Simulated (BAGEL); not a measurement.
# AlSiH3ClF (SMILES [F][Al]([SiH3])[Cl]): HF/3-21G (density fitting with qzvpp-jkfit)

What is the vertical ionisation energy of AlSiH3ClF at HF/3-21G (density fitting with qzvpp-jkfit)? 

Program for the calculation: BAGEL 1.2.2.

4 further runs of the same task are left out: 3 that didn't finish, 1 set aside as unsound or not needed.

### 1 The structure to begin with

The species is AlSiH3ClF (7 atoms), meant as a singlet with charge 0. SMILES: `[F][Al]([SiH3])[Cl]`. The coordinates come from a PBE0-D4/def2-TZVP relaxation.

Bond lengths: F1–Al2 1.645 Å, Al2–Si3 2.432 Å, Al2–Cl4 2.088 Å, Si3–H5 1.488 Å, Si3–H6 1.488 Å, Si3–H7 1.486 Å. Angles: F1–Al2–Si3 119.9°, F1–Al2–Cl4 116.6°, Si3–Al2–Cl4 123.5°, Al2–Si3–H5 109.7°, Al2–Si3–H6 109.8°, Al2–Si3–H7 110.9°, H5–Si3–H6 108.4°, H5–Si3–H7 109.0°, H6–Si3–H7 109.0°.

### 2 A single-point energy at HF/3-21G (density fitting with qzvpp-jkfit)

File input.json:

```json
{ "bagel" : [

{
  "title" : "molecule",
  "basis" : "3-21g",
  "df_basis" : "qzvpp-jkfit",
  "angstrom" : true,
  "geometry" : [
    { "atom" : "F", "xyz" : [   -0.456800,   -2.434100,    0.809200 ] },
    { "atom" : "Al", "xyz" : [   -0.779600,   -1.077000,   -0.062600 ] },
    { "atom" : "Si", "xyz" : [    0.707200,    0.841800,    0.088400 ] },
    { "atom" : "Cl", "xyz" : [   -2.489200,   -1.118300,   -1.261400 ] },
    { "atom" : "H", "xyz" : [    2.075200,    0.453200,   -0.349700 ] },
    { "atom" : "H", "xyz" : [    0.781900,    1.311300,    1.498400 ] },
    { "atom" : "H", "xyz" : [    0.222600,    1.955200,   -0.768100 ] }
  ]
},
{ "title" : "hf" },
{ "title" : "print", "file" : "orbitals.molden", "orbitals" : true }

]}
```

Started as:

```console
$ BAGEL_NUM_THREADS=1 BAGEL input.json > input.out
```

Standard output:

```text
* using 1 threads per process

  ===============================================================
  ===============================================================

  *** Geometry ***

  { "atom" : "F", "xyz" : [     -0.863227,     -4.599782,      1.529166 ] },
  { "atom" : "Al", "xyz" : [     -1.473230,     -2.035235,     -0.118297 ] },
  { "atom" : "Si", "xyz" : [      1.336414,      1.590771,      0.167052 ] },
  { "atom" : "Cl", "xyz" : [     -4.703906,     -2.113281,     -2.383701 ] },
  { "atom" : "H", "xyz" : [      3.921560,      0.856424,     -0.660837 ] },
  { "atom" : "H", "xyz" : [      1.477577,      2.477998,      2.831566 ] },
  { "atom" : "H", "xyz" : [      0.420653,      3.694793,     -1.451499 ] },

  Number of auxiliary basis functions:      515

  Since a DF basis is specified, we compute 2- and 3-index integrals:
    o Being stored without compression. Storage requirement is 0.012 GB

  Number of basis functions:       54
  Number of electrons      :       56

    * METHOD: MOLECULE                             0.18

  *** RHF ***

  === Nuclear Repulsion ===
   240.1914480576

      * DIIS with orbital gradients will be used.

  === RHF iteration (3-21g) ===
      0      -1085.92734085          0.02166967           0.05
      1      -1086.03303328          0.01362985           0.04
      2      -1086.07260249          0.00124889           0.04
      3      -1086.07358575          0.00032385           0.04
      4      -1086.07366324          0.00007613           0.04
      5      -1086.07366845          0.00001818           0.04
      6      -1086.07366876          0.00000479           0.04
      7      -1086.07366878          0.00000105           0.04
      8      -1086.07366878          0.00000030           0.04
      9      -1086.07366878          0.00000011           0.04
     10      -1086.07366878          0.00000003           0.04
     11      -1086.07366878          0.00000001           0.05
    * SCF iteration converged.

    * Permanent dipole moment:
           (   -0.730118,    -0.634266,    -0.220852) a.u.

    * METHOD: HF                                   0.67

    * METHOD: PRINT                                0.01

  ===============================================================
```

Wall time 1.1 s (1 thread of Arm Neoverse V2, shared host); peak memory 0.087 GiB.

### 3 The doublet cation

File input.json:

```json
{ "bagel": [

{
  "title": "molecule",
  "basis": "3-21g",
  "df_basis": "qzvpp-jkfit",
  "angstrom": true,
  "geometry": [
    { "atom": "F", "xyz": [   -0.456800,   -2.434100,    0.809200 ] },
    { "atom": "Al", "xyz": [   -0.779600,   -1.077000,   -0.062600 ] },
    { "atom": "Si", "xyz": [    0.707200,    0.841800,    0.088400 ] },
    { "atom": "Cl", "xyz": [   -2.489200,   -1.118300,   -1.261400 ] },
    { "atom": "H", "xyz": [    2.075200,    0.453200,   -0.349700 ] },
    { "atom": "H", "xyz": [    0.781900,    1.311300,    1.498400 ] },
    { "atom": "H", "xyz": [    0.222600,    1.955200,   -0.768100 ] }
  ]
},
{ "title": "uhf", "charge": 1, "nopen": 1 },
{ "title": "print", "file": "orbitals.molden", "orbitals": true }

]}
```

Started as:

```console
$ BAGEL_NUM_THREADS=1 BAGEL input.json > input.out
```

Standard output:

```text
* using 1 threads per process

  ===============================================================
  ===============================================================

  *** Geometry ***

  { "atom" : "F", "xyz" : [     -0.863227,     -4.599782,      1.529166 ] },
  { "atom" : "Al", "xyz" : [     -1.473230,     -2.035235,     -0.118297 ] },
  { "atom" : "Si", "xyz" : [      1.336414,      1.590771,      0.167052 ] },
  { "atom" : "Cl", "xyz" : [     -4.703906,     -2.113281,     -2.383701 ] },
  { "atom" : "H", "xyz" : [      3.921560,      0.856424,     -0.660837 ] },
  { "atom" : "H", "xyz" : [      1.477577,      2.477998,      2.831566 ] },
  { "atom" : "H", "xyz" : [      0.420653,      3.694793,     -1.451499 ] },

  Number of auxiliary basis functions:      515

  Since a DF basis is specified, we compute 2- and 3-index integrals:
    o Being stored without compression. Storage requirement is 0.012 GB

  Number of basis functions:       54
  Number of electrons      :       56

    * METHOD: MOLECULE                             0.18

  *** Open-shell HF ***

  === Nuclear Repulsion ===
   240.1914480576

      * DIIS with orbital gradients will be used.

  === UHF iteration (3-21g) ===
      0      -1085.50077348          0.04399432           0.10
      1      -1085.62801844          0.03129468           0.10
      2      -1085.66287808          0.02016372           0.09
      3      -1085.68392080          0.00087619           0.10
      4      -1085.68424242          0.00039671           0.10
      5      -1085.68432165          0.00017771           0.10
      6      -1085.68435456          0.00012073           0.09
      7      -1085.68437683          0.00007797           0.09
      8      -1085.68438862          0.00004282           0.09
      9      -1085.68439185          0.00001743           0.10
     10      -1085.68439223          0.00001017           0.10
     11      -1085.68439236          0.00000638           0.09
     12      -1085.68439244          0.00000258           0.10
     13      -1085.68439245          0.00000132           0.10
     14      -1085.68439246          0.00000079           0.09
     15      -1085.68439246          0.00000059           0.10
     16      -1085.68439246          0.00000032           0.09
     17      -1085.68439246          0.00000015           0.09
     18      -1085.68439246          0.00000008           0.11
     19      -1085.68439246          0.00000005           0.11
     20      -1085.68439246          0.00000003           0.11
     21      -1085.68439246          0.00000002           0.11
     22      -1085.68439246          0.00000001           0.11
     23      -1085.68439246          0.00000001           0.11
    * SCF iteration converged.

    * S^2 (UHF) is 0.7641

    * Permanent dipole moment:
           (   -1.742973,    -1.933514,    -0.327580) a.u.

    * METHOD: UHF                                  2.52

    * METHOD: PRINT                                0.01

  ===============================================================
```

Run time: 3 s. Hardware: 1 thread of Arm Neoverse V2, shared host; peak memory 0.087 GiB.

### 4 Outcome

At HF/3-21G (density fitting with qzvpp-jkfit):

```
                                          quantity           value
                   singlet AlSiH3ClF: total energy  -1086.07367 Eh
                  singlet AlSiH3ClF: dipole moment          2.52 D
                    singlet AlSiH3ClF: HOMO energy       -11.29 eV
                    singlet AlSiH3ClF: LUMO energy         1.02 eV
                  singlet AlSiH3ClF: HOMO–LUMO gap        12.30 eV
                      doublet cation: total energy  -1085.68439 Eh
                              doublet cation: ⟨S²⟩           0.764
vertical ionisation energy (to the doublet cation)       10.593 eV
```

**Reading.** Removing an electron at fixed nuclei costs 10.59 eV (244 kcal/mol). The negative HOMO energy of the first species, 11.29 eV, lies 0.69 eV above that difference.
